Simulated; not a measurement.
# LaTiH3: what a guessed cell relaxes into, part 3 of 4

Where does this trial cell of LaTiH3 go when cell and atoms are let free?

DFT PBE, scalar-relativistic, plane waves, PAW. The steps go on from the part before.

### Step 4. Another rough relaxation

The end of the coarse run is made exact in the group found at a tolerance of 0.06 Å and reduced to its primitive cell.

input.yaml reads:

```yaml
crystal:
  lattice:
    - [3.3458941722, 0.0, 0.0]
    - [0.0, 3.2111867472, 3.0619386533]
    - [0.0, -3.2111867472, 3.0619386533]
  atoms:
    - { symbol: La, position: [0.5, 0.3309295533, 0.3309295533] }
    - { symbol: Ti, position: [0.0, 0.859696192, 0.859696192] }
    - { symbol: H, position: [0.5, 0.7735245223, 0.0695032758] }
    - { symbol: H, position: [0.5, 0.0695032758, 0.7735245223] }
    - { symbol: H, position: [0.0, 0.5733464666, 0.5733464666] }
basis:
  ecutwfc: 420
kpoints:
  mp_grid: { grid: [6, 4, 4] }
hamiltonian:
  xc: pbe
scf:
  occupations: { method: gaussian, width: 0.1 }
  lower_state_search: "off"
output:
  forces: true
  stress: true
  eigenvalues: true
relax:
  adjacent_minimum: "off"
  f_tol: 0.04
  max_steps: 70
  cell: { stress_tol: 0.4 }
```

On the command line:

```
> dft run input.yaml --threads 1 --pin off --max-ram 2560MiB --backend cpu --events-out ev --progress --plain --runs-dir out
```

The log of the run:

```text
Warning: RAYON_NUM_THREADS=1 ignored (pool sized by the plan → 1); use --threads N
Engine: dft, x86_64-unknown-linux-gnu
Pseudopotentials: kind: paw
Pseudopotential: La, paw, valence charge 11, recommended cutoff 420 eV (normal), La.paw
Pseudopotential: Ti, paw, valence charge 12, recommended cutoff 420 eV (normal), Ti.paw
Pseudopotential: H, paw, valence charge 1, recommended cutoff 420 eV (normal), H.paw
Functional definition: PBE
  parameter kappa = 0.804
  parameter beta = 0.06672455060314922
  exchange = pbe_x(kappa = kappa, mu = beta*pi^2/3)
  correlation = pbe_c(beta = beta)
Crystal: 5 atoms, lattice volume = 65.797 Å³
Basis set: ecut = 420 eV, 1311 PW (Γ), exchange–correlation on 48×60×60 points (8 copies of the dense FFT grid, shifted against one another)
Bands: 18, of which v1, the nominal top of the filled ones, is band 13 counted from 1 (12 counted from 0)
Symmetry: 4 space group operations
Space group: Amm2 (ITA 38), of the structure as read, at distance tolerance 4.0e-5 Å
k-points: 28 of 96 (time reversal used)
Non-local potential: La, projectors of the file, l = 0: 3, l = 1: 2, l = 2: 2, l = 3: 3
Non-local potential: Ti, projectors of the file, l = 0: 3, l = 1: 2, l = 2: 3, l = 3: 1
Non-local potential: H, projectors of the file, l = 0: 2, l = 1: 1
PAW form: soft (Blöchl's): semilocal exchange-correlation on the pseudo side does not see the compensation charge
PAW one-centre angular grid: La, 590 points (default); XC on 64 Gauss nodes
PAW one-centre angular grid: Ti, 590 points (default); XC on 64 Gauss nodes
PAW one-centre angular grid: H, 110 points (default); XC on 64 Gauss nodes
Initial density: superposition of atomic densities (neutral atoms: chi_scale 0, normalization atom), corrected by the library's trained network
Initial wavefunctions: pseudopotential atomic-orbital guess
Functional: x = pbe(κ = 0.804, μ = 0.2195149727645171), c = pbe(β = 0.06672455060314922)
SCF iter   1: F=—  HF=-8798.136518 eV  |F-HF|=—  |Δ(HF+E_count)|=         —  Δρ=7.63e-3  dr2=4.74e-2  ethr=1.77e-3  ⟨swp⟩=4.1  Hψ=2315  notcnv=0
preconditioner: auto → Kerker (q_TF=auto, 2.337 Å⁻¹)  [metal: Δε(μ)=0.015 eV  Ē_g=9.222 eV  σ=0.100 eV  W_gap=0.09  n_scr=10 (ndim 8)  ℏωp=18.3 eV  f_vac=0.000  D(μ)=4.37/eV (n_scr^D=46)]
SCF iter   2: F=—  HF=-8798.131626 eV  |F-HF|=—  |Δ(HF+E_count)|=   4.89e-3  Δρ=3.17e-3  dr2=7.19e-3  ethr=1.82e-4  ⟨swp⟩=2.1  Hψ=802  notcnv=0  defer=5
SCF iter   3: F=—  HF=-8798.131038 eV  |F-HF|=—  |Δ(HF+E_count)|=   5.88e-4  Δρ=9.72e-4  dr2=9.48e-4  ethr=2.77e-5  ⟨swp⟩=2.0  Hψ=615  notcnv=0  defer=5
SCF iter   4: F=—  HF=-8798.130991 eV  |F-HF|=—  |Δ(HF+E_count)|=   4.72e-5  Δρ=1.99e-4  dr2=3.55e-5  ethr=3.65e-6  ⟨swp⟩=2.0  Hψ=726  notcnv=0  defer=5
SCF iter   5: F=—  HF=-8798.131007 eV  |F-HF|=—  |Δ(HF+E_count)|=   1.56e-5  Δρ=6.11e-5  dr2=2.44e-6  ethr=1.37e-7  ⟨swp⟩=2.0  Hψ=733  notcnv=0  defer=5
SCF iter   6: F=—  HF=-8798.131007 eV  |F-HF|=—  |Δ(HF+E_count)|=   5.02e-7  Δρ=1.36e-5  dr2=1.19e-7  ethr=9.39e-9  ⟨swp⟩=2.2  Hψ=742  notcnv=0  defer=5
SCF iter   7: F=-8798.131007 eV  HF=-8798.131007 eV  |F-HF|=2.29e-9  |Δ(HF+E_count)|=   2.03e-8  Δρ=3.67e-6  dr2=6.73e-9  ethr=3.85e-10  ⟨swp⟩=6.9  Hψ=2295  notcnv=0
SCF 1 converged in 7 iterations: F = -8798.131007 eV  dr2 = 6.73e-9
relax step   1: F+E_penalty+E_count = -8798.13100703 eV  Δ(F+E_penalty+E_count) = +0.000e0 eV  max|allowed force component| = 5.562e-2 eV/Å  Δτ_max = 0.0000 Å  P = +0.600 GPa  Ω = 65.797 Å³  (7 SCF iters, dr2 threshold 1.00e-7 eV, accepted)
Crystal: 5 atoms, lattice volume = 68.062 Å³
Basis set: ecut = 420 eV, 1347 PW (Γ), exchange–correlation on 48×60×60 points (8 copies of the dense FFT grid, shifted against one another)
Initial density: handed on by an earlier stage of this run
Initial wavefunctions: those handed on with the density
iter 1 solved again at ethr=1.96e-4 eV; its pass at ethr=3.10e-3 eV (dr2=5.11e-2 eV) is discarded
SCF iter   1: F=—  HF=-8798.136919 eV  |F-HF|=—  |Δ(HF+E_count)|=         —  Δρ=6.54e-3  dr2=5.12e-2  ethr=1.96e-4  ⟨swp⟩=1.0  Hψ=4232  notcnv=0
preconditioner: auto → Kerker (q_TF=auto, 2.324 Å⁻¹)  [metal: Δε(μ)=0.068 eV  Ē_g=9.155 eV  σ=0.100 eV  W_gap=0.34  n_scr=10 (ndim 8)  ℏωp=18.0 eV  f_vac=0.000  D(μ)=3.29/eV (n_scr^D=30)]
SCF iter   2: F=—  HF=-8798.129604 eV  |F-HF|=—  |Δ(HF+E_count)|=   7.32e-3  Δρ=3.22e-3  dr2=1.37e-2  ethr=1.96e-4  ⟨swp⟩=1.0  Hψ=505  notcnv=0
SCF iter   3: F=—  HF=-8798.126224 eV  |F-HF|=—  |Δ(HF+E_count)|=   3.38e-3  Δρ=7.23e-4  dr2=8.55e-4  ethr=5.28e-5  ⟨swp⟩=2.0  Hψ=649  notcnv=0
SCF iter   4: F=—  HF=-8798.126009 eV  |F-HF|=—  |Δ(HF+E_count)|=   2.15e-4  Δρ=2.20e-4  dr2=3.92e-5  ethr=3.29e-6  ⟨swp⟩=2.0  Hψ=772  notcnv=0
SCF iter   5: F=—  HF=-8798.125977 eV  |F-HF|=—  |Δ(HF+E_count)|=   3.19e-5  Δρ=6.15e-5  dr2=2.58e-6  ethr=1.51e-7  ⟨swp⟩=2.3  Hψ=773  notcnv=0
SCF iter   6: F=-8798.125978 eV  HF=-8798.125978 eV  |F-HF|=7.00e-10  |Δ(HF+E_count)|=   4.69e-7  Δρ=1.57e-5  dr2=1.24e-7  ethr=1.92e-9  ⟨swp⟩=8.0  Hψ=2875  notcnv=0
SCF 2 converged in 6 iterations: F = -8798.125978 eV  dr2 = 1.24e-7
relax step   2: F+E_penalty+E_count = -8798.12597787 eV  Δ(F+E_penalty+E_count) = +5.029e-3 eV  max|allowed force component| = 1.618e-1 eV/Å  Δτ_max = 0.0703 Å  P = -0.943 GPa  Ω = 68.062 Å³  energy of the carried Pulay correction = -1.330e-3 eV  (6 SCF iters, dr2 threshold 5.00e-7 eV, rejected (line search))
Crystal: 5 atoms, lattice volume = 66.919 Å³
Basis set: ecut = 420 eV, 1319 PW (Γ), exchange–correlation on 48×60×60 points (8 copies of the dense FFT grid, shifted against one another)
iter 1 solved again at ethr=5.78e-5 eV; its pass at ethr=3.10e-3 eV (dr2=1.50e-2 eV) is discarded
SCF iter   1: F=—  HF=-8798.136687 eV  |F-HF|=—  |Δ(HF+E_count)|=         —  Δρ=3.81e-3  dr2=1.52e-2  ethr=5.78e-5  ⟨swp⟩=1.0  Hψ=3818  notcnv=0
preconditioner: auto → Kerker (q_TF=auto, 2.331 Å⁻¹)  [metal: Δε(μ)=0.031 eV  Ē_g=9.190 eV  σ=0.100 eV  W_gap=0.17  n_scr=10 (ndim 8)  ℏωp=18.2 eV  f_vac=0.000  D(μ)=4.10/eV (n_scr^D=38)]
SCF iter   2: F=—  HF=-8798.134345 eV  |F-HF|=—  |Δ(HF+E_count)|=   2.34e-3  Δρ=1.83e-3  dr2=4.25e-3  ethr=5.78e-5  ⟨swp⟩=1.0  Hψ=505  notcnv=0
SCF iter   3: F=—  HF=-8798.133360 eV  |F-HF|=—  |Δ(HF+E_count)|=   9.85e-4  Δρ=3.93e-4  dr2=2.46e-4  ethr=1.63e-5  ⟨swp⟩=2.5  Hψ=655  notcnv=0
SCF iter   4: F=—  HF=-8798.133305 eV  |F-HF|=—  |Δ(HF+E_count)|=   5.50e-5  Δρ=1.21e-4  dr2=1.30e-5  ethr=9.46e-7  ⟨swp⟩=2.3  Hψ=741  notcnv=0
SCF iter   5: F=—  HF=-8798.133354 eV  |F-HF|=—  |Δ(HF+E_count)|=   4.85e-5  Δρ=3.86e-5  dr2=9.77e-7  ethr=5.00e-8  ⟨swp⟩=2.3  Hψ=808  notcnv=0
SCF iter   6: F=—  HF=-8798.133355 eV  |F-HF|=—  |Δ(HF+E_count)|=   1.05e-6  Δρ=1.02e-5  dr2=6.66e-8  ethr=3.76e-9  ⟨swp⟩=2.3  Hψ=732  notcnv=0
SCF iter   7: F=—  HF=-8798.133355 eV  |F-HF|=—  |Δ(HF+E_count)|=   8.24e-9  Δρ=2.67e-6  dr2=4.76e-9  ethr=2.56e-10  ⟨swp⟩=2.0  Hψ=844  notcnv=0
SCF iter   8: F=-8798.133355 eV  HF=-8798.133355 eV  |F-HF|=7.46e-11  |Δ(HF+E_count)|=  7.08e-10  Δρ=7.90e-7  dr2=3.37e-10  ethr=1.23e-11  ⟨swp⟩=6.1  Hψ=2168  notcnv=0
SCF 3 converged in 8 iterations: F = -8798.133355 eV  dr2 = 3.37e-10
relax step   3: F+E_penalty+E_count = -8798.13335489 eV  Δ(F+E_penalty+E_count) = -2.348e-3 eV  max|allowed force component| = 4.916e-2 eV/Å  Δτ_max = 0.0340 Å  P = -0.174 GPa  Ω = 66.919 Å³  energy of the carried Pulay correction = -6.648e-4 eV  (8 SCF iters, accepted)
Crystal: 5 atoms, lattice volume = 66.872 Å³
iter 1 solved again at ethr=2.67e-6 eV; its pass at ethr=3.10e-3 eV (dr2=6.95e-4 eV) is discarded
SCF iter   1: F=—  HF=-8798.133887 eV  |F-HF|=—  |Δ(HF+E_count)|=         —  Δρ=1.10e-3  dr2=7.13e-4  ethr=2.67e-6  ⟨swp⟩=2.0  Hψ=3789  notcnv=0
preconditioner: auto → Kerker (q_TF=auto, 2.331 Å⁻¹)  [metal: Δε(μ)=0.065 eV  Ē_g=9.189 eV  σ=0.100 eV  W_gap=0.35  n_scr=10 (ndim 8)  ℏωp=18.2 eV  f_vac=0.000  D(μ)=3.88/eV (n_scr^D=38)]
SCF iter   2: F=—  HF=-8798.133773 eV  |F-HF|=—  |Δ(HF+E_count)|=   1.14e-4  Δρ=5.71e-4  dr2=2.20e-4  ethr=2.67e-6  ⟨swp⟩=1.0  Hψ=504  notcnv=0
SCF iter   3: F=—  HF=-8798.133728 eV  |F-HF|=—  |Δ(HF+E_count)|=   4.51e-5  Δρ=1.03e-4  dr2=1.07e-5  ethr=8.44e-7  ⟨swp⟩=2.3  Hψ=762  notcnv=0
SCF iter   4: F=—  HF=-8798.133759 eV  |F-HF|=—  |Δ(HF+E_count)|=   3.12e-5  Δρ=2.99e-5  dr2=6.08e-7  ethr=4.10e-8  ⟨swp⟩=2.6  Hψ=827  notcnv=0
iter 5 did not close the SCF: its close was put off for the readings that it lacked (scf_convergence_deferred on its scf_iter line)
SCF iter   5: F=-8798.133759 eV  HF=-8798.133759 eV  |F-HF|=1.72e-8  |Δ(HF+E_count)|=   8.31e-8  Δρ=7.58e-6  dr2=4.42e-8  ethr=2.34e-9  ⟨swp⟩=2.3  Hψ=746  notcnv=0
SCF iter   6: F=-8798.133759 eV  HF=-8798.133759 eV  |F-HF|=2.00e-9  |Δ(HF+E_count)|=  3.42e-10  Δρ=2.53e-6  dr2=5.57e-9  ethr=1.70e-10  ⟨swp⟩=3.6  Hψ=2015  notcnv=0
SCF 4 converged in 6 iterations: F = -8798.133759 eV  dr2 = 5.57e-9
relax step   4: F+E_penalty+E_count = -8798.13375950 eV  Δ(F+E_penalty+E_count) = -4.046e-4 eV  max|allowed force component| = 3.089e-2 eV/Å  Δτ_max = 0.0126 Å  P = -0.149 GPa  Ω = 66.872 Å³  energy of the carried Pulay correction = -6.367e-4 eV  (6 SCF iters, dr2 threshold 1.51e-7 eV, accepted)
Initial wavefunctions: pseudopotential atomic-orbital guess (no wavefunctions were taken with the density)
iter 1 solved again at ethr=5.73e-8 eV; its pass at ethr=3.10e-3 eV (dr2=1.49e-5 eV) is discarded
SCF iter   1: F=—  HF=-8798.134333 eV  |F-HF|=—  |Δ(HF+E_count)|=         —  Δρ=9.87e-5  dr2=2.40e-7  ethr=5.73e-8  ⟨swp⟩=3.5  Hψ=3801  notcnv=0
preconditioner: auto → Kerker (q_TF=auto, 2.331 Å⁻¹)  [metal: Δε(μ)=0.061 eV  Ē_g=9.187 eV  σ=0.100 eV  W_gap=0.33  n_scr=10 (ndim 8)  ℏωp=18.2 eV  f_vac=0.000  D(μ)=3.90/eV (n_scr^D=38)]
SCF iter   2: F=—  HF=-8798.134396 eV  |F-HF|=—  |Δ(HF+E_count)|=   6.34e-5  Δρ=5.04e-5  dr2=6.44e-8  ethr=9.22e-10  ⟨swp⟩=2.1  Hψ=846  notcnv=0
iter 3 did not close the SCF: its close was put off for the readings that it lacked (scf_convergence_deferred on its scf_iter line)
SCF iter   3: F=-8798.134407 eV  HF=-8798.134407 eV  |F-HF|=5.20e-10  |Δ(HF+E_count)|=   1.02e-5  Δρ=1.05e-6  dr2=3.88e-10  ethr=2.48e-10  ⟨swp⟩=2.0  Hψ=640  notcnv=0
iter 4 did not close the SCF: its close was put off for the readings that it lacked (scf_convergence_deferred on its scf_iter line)
SCF iter   4: F=-8798.134407 eV  HF=-8798.134407 eV  |F-HF|=8.37e-11  |Δ(HF+E_count)|=  5.02e-10  Δρ=3.61e-7  dr2=8.51e-11  ethr=1.49e-12  ⟨swp⟩=2.0  Hψ=840  notcnv=0
iter 5 did not close the SCF: its close was put off for the readings that it lacked (scf_convergence_deferred on its scf_iter line)
SCF iter   5: F=-8798.134407 eV  HF=-8798.134407 eV  |F-HF|=0.00e0  |Δ(HF+E_count)|=  9.82e-11  Δρ=1.07e-7  dr2=9.72e-12  ethr=1.00e-12  ⟨swp⟩=1.0  Hψ=504  notcnv=0
SCF iter   6: F=-8798.134407 eV  HF=-8798.134407 eV  |F-HF|=5.46e-12  |Δ(HF+E_count)|=  7.28e-12  Δρ=4.75e-8  dr2=1.40e-12  ethr=1.00e-12  ⟨swp⟩=2.1  Hψ=1285  notcnv=0
SCF 5 converged in 6 iterations: F = -8798.134407 eV  dr2 = 1.40e-12
relax step   5: F+E_penalty+E_count = -8798.13440665 eV  Δ(F+E_penalty+E_count) = -6.471e-4 eV  max|allowed force component| = 3.082e-2 eV/Å  Δτ_max = 0.0000 Å  P = -0.142 GPa  Ω = 66.872 Å³  stress off target by 3.50e-1 GPa  SCF on the basis re-selected at this cell (its energy is not comparable with the rows above)  (6 SCF iters)
basis re-selected at this cell: Δ(F+E_penalty+E_count) = -6.471e-4 eV, ΔP = +0.007 GPa vs the last step (what re-selecting the basis moved, of the pressure what is left beyond the Pulay correction that the steps carried, after the strain that the cell walked since its last selection, with what the two solves' SCF thresholds leave and, on support functions, any second-order correction that the steps lacked; it is no measure of the basis error at this ecutwfc). This SCF's stress stands 3.50e-1 GPa from its target on what of the cell is left free (relax.cell.stress_tol is 4.00e-1 GPa) and its largest allowed force component is 3.08e-2 eV/Å (relax.f_tol is 4.00e-2 eV/Å): within both
SCF converged after 6 iterations
Free energy (F): -8798.134407 eV
Harris-Foulkes:  -8798.134407 eV  (|F-HF|=5.46e-12)
Internal energy: -8798.114927 eV  (E = F + TS)
E sigma→0 (E₀):  -8798.124667 eV
Entropy (-TS):   -0.019479 eV (-3.896 meV/atom)
Fermi energy:    9.682623 eV
--- Per-component energies (eV) ---
  E_band       = -256.544653
  E_kinetic    = 505.871217
  E_local      = -1466.007779  (includes V_loc(G=0)·N_el)
  E_nonlocal   = 108.735173
  E_hartree    = 567.974912
  E_xc         = -263.859380
  E_vxc        = -304.536901  (∫ρ·V_xc dr)
  E_paw        = -6465.835456  (= ΣΔE_a)
  E_vpaw       = -236.552702  (= ΣTr[D̂ρ^β])
  E_aug_tail   = -0.003522  (compensation charges beyond the density's cutoff)
  E_ewald      = -1784.990093
  E_smearing   = -0.019479  (= −TS)
  E_closure    = -0.000000  (closes the sum)
  Σ components = -8798.134407   (vs F -8798.134407, Δ=0.00e0)
--- Forces (eV/Å), atoms counted from 1 ---
  atom   1  La    -0.00000000     0.00000000    -0.00903733
  atom   2  Ti    -0.00000000    -0.00000000     0.03081694
  atom   3  H     -0.00000000    -0.00853875    -0.00720510
  atom   4  H     -0.00000000     0.00853875    -0.00720510
  atom   5  H      0.00000000    -0.00000000    -0.00736883
  max |Σ_I F_I| component: 5.89e-7 eV/Å
--- Stress (GPa, compression-positive) ---
       -0.350043       0.000000       0.000000
        0.000000      -0.016658      -0.000000
        0.000000      -0.000000      -0.058665
  P = ⅓ Tr σ = -0.1418 GPa (-1.418 kbar)
--- Band table (eV; the first three rows and the last of 28) ---
  k-point 0: bands = ["-47.4753", "-23.7944", "-23.7088", "-23.6872", "-22.8862", "-6.6603", "-6.5496", "-5.8011", "2.1711", "5.1966", "6.5286", "8.8909", "9.3159", "10.2423", "10.6880", "10.7493", "10.7588", "11.6129"]
  k-point 1: bands = ["-47.4753", "-23.7966", "-23.7130", "-23.6871", "-22.8754", "-6.7576", "-6.5781", "-5.7972", "2.6983", "5.1705", "6.3359", "8.6281", "9.5502", "10.1798", "10.4763", "10.6580", "10.7697", "11.6195"]
  k-point 2: bands = ["-47.4752", "-23.7990", "-23.7169", "-23.6870", "-22.8649", "-6.8759", "-6.5788", "-5.7933", "3.4365", "4.9089", "6.0166", "8.7688", "9.5960", "9.9085", "10.4164", "10.6329", "10.7807", "11.6570"]
  k-point 27: bands = ["-47.4671", "-23.7989", "-23.7827", "-23.7007", "-22.6409", "-7.6419", "-6.4992", "-6.4967", "4.4749", "5.0636", "6.1205", "8.3656", "9.3456", "9.4277", "10.3655", "10.9042", "11.7554", "11.9018"]
--- Relaxed structure (4 steps of the walk, 3 accepted, 1 SCFs on fresh bases) ---
  F+E_penalty+E_count = -8798.13440665 eV   max|allowed force component| = 3.082e-2 eV/Å   (the final SCF, on the basis selected at the relaxed cell)
  cell:  # Å, volume = 66.8717 Å³
    - [3.353457184420915, 0.0, 0.0]
    - [0.0, 3.2225661401021126, 3.0939819511128976]
    - [0.0, -3.2225661401021126, 3.0939819511128976]
  atoms:
    - { symbol: La, position: [0.5, 0.33664037162948485, 0.33664037162948485] }
    - { symbol: Ti, position: [0.0, 0.8598254808313271, 0.8598254808313271] }
    - { symbol: H, position: [0.5, 0.7697125788953149, 0.06464560139056474] }
    - { symbol: H, position: [0.5, 0.06464560139056474, 0.7697125788953149] }
    - { symbol: H, position: [0.0, 0.5761759772533084, 0.5761759772533084] }
```

Wall time 2.3 min (1 thread of Intel Xeon at 2.50GHz (Skylake/Cascade Lake), shared host); peak memory 0.4 GiB.

Relaxation path:

| step | E - E(step 1) (eV/cell) | largest force component (eV/Å) | pressure (GPa) | volume (Å³) |
| --- | --- | --- | --- | --- |
| 1 | 0.0000 | 0.0556 | 0.60 | 65.80 |
| 2 | 0.0050 | 0.1618 | -0.94 | 68.06 |
| 3 | -0.0023 | 0.0492 | -0.17 | 66.92 |
| 4 | -0.0028 | 0.0309 | -0.15 | 66.87 |
| 5 | -0.0034 | 0.0308 | -0.14 | 66.87 |

Step 1 is the start. Step 5 repeats the geometry before it on a plane-wave basis chosen anew for that cell, so its energy need not be comparable with the rows above. Step 2 was tried and not accepted.

Lengths and angles in the start's conventional setting:

|  | before | after | change |
| --- | --- | --- | --- |
| a (Å) | 3.346 | 3.353 | +0.2 % |
| b (Å) | 6.422 | 6.445 | +0.4 % |
| c (Å) | 6.124 | 6.188 | +1.0 % |
| volume (Å³/atom) | 13.16 | 13.37 | +1.6 % |
| shortest distance (Å) | 1.754 | 1.755 | +0.1 % |
| space group (0.01 Å) | Amm2 | Amm2 | same |

The run keeps the 4 symmetry operations of the start, so it could not have lowered the symmetry.

### Step 5. Spin check on a coarse mesh

input.yaml reads:

```yaml
crystal:
  lattice:
    - [3.3534571844, 0.0, 0.0]
    - [0.0, 3.2225661401, 3.0939819511]
    - [0.0, -3.2225661401, 3.0939819511]
  atoms:
    - { symbol: La, position: [0.5, 0.3366403716, 0.3366403716] }
    - { symbol: Ti, position: [0.0, 0.8598254808, 0.8598254808], spin: 1.0 }
    - { symbol: H, position: [0.5, 0.7697125789, 0.0646456014] }
    - { symbol: H, position: [0.5, 0.0646456014, 0.7697125789] }
    - { symbol: H, position: [0.0, 0.5761759773, 0.5761759773] }
basis:
  ecutwfc: 420
kpoints:
  mp_grid: { grid: [6, 4, 4] }
hamiltonian:
  xc: pbe
scf:
  occupations: { method: gaussian, width: 0.1 }
  lower_state_search: "off"
output:
  forces: true
  stress: true
  eigenvalues: true
  populations: true
magnetization:
  spin_polarized: true
```

On the command line:

```
> dft run input.yaml --threads 1 --pin off --max-ram 2560MiB --backend cpu --events-out ev --progress --plain --runs-dir out
```

The log of the run (excerpt; [...] marks lines left out):

```text
[...]
SCF converged after 23 iterations
Magnetization: 0.5856 μB (13.2928 up, 12.7072 down)
Absolute magnetization: 0.6173 μB (∫|ρ↑−ρ↓|, with the PAW one-centre terms)
Spin contamination: 0.0178 ħ² per cell (⟨S²⟩ above its minimum at these occupations)
[...]
  k-point 0 ↑: bands = ["-47.6146", "-23.9590", "-23.8507", "-23.8054", "-22.9013", "-6.6787", "-6.5688", "-5.8121", "2.1266", "5.1737", "6.5036", "8.7137", "9.2468", "10.2046", "10.6070", "10.6154", "10.6772", "11.5977", "11.6429"]
[...]
--- Löwdin populations: 5 sites ---
  site symbol       q [e]    m [muB]
     0     La     10.9901     0.0730
     1     Ti     11.3432     0.5114
     2      H      1.2099    -0.0055
     3      H      1.2099    -0.0055
     4      H      1.1352    -0.0030
  spilling = 0.004296 (of n_electrons = 26.000000)
```

Run time: 1.8 min. Hardware: 1 thread of Intel Xeon at 2.50GHz (Skylake/Cascade Lake), shared host; peak memory 0.42 GiB.

By site:

| atom | moment in the atom's sphere (μB) | Löwdin electrons |
| --- | --- | --- |
| La1 | 0.02 | 10.99 |
| Ti2 | 0.23 | 11.34 |
| H3 | 0.00 | 1.21 |
| H4 | 0.00 | 1.21 |
| H5 | 0.00 | 1.14 |

The same cell is solved with trial moments on Ti. The largest site moment that stays is 0.23 μB and the cell's total 0.59 μB. The workflow keeps spin only above 0.25 μB on a site, so the next run goes without spin, although a moment survived, so a magnetic state may lie a little lower.

(Continued in part 4 of 4.)
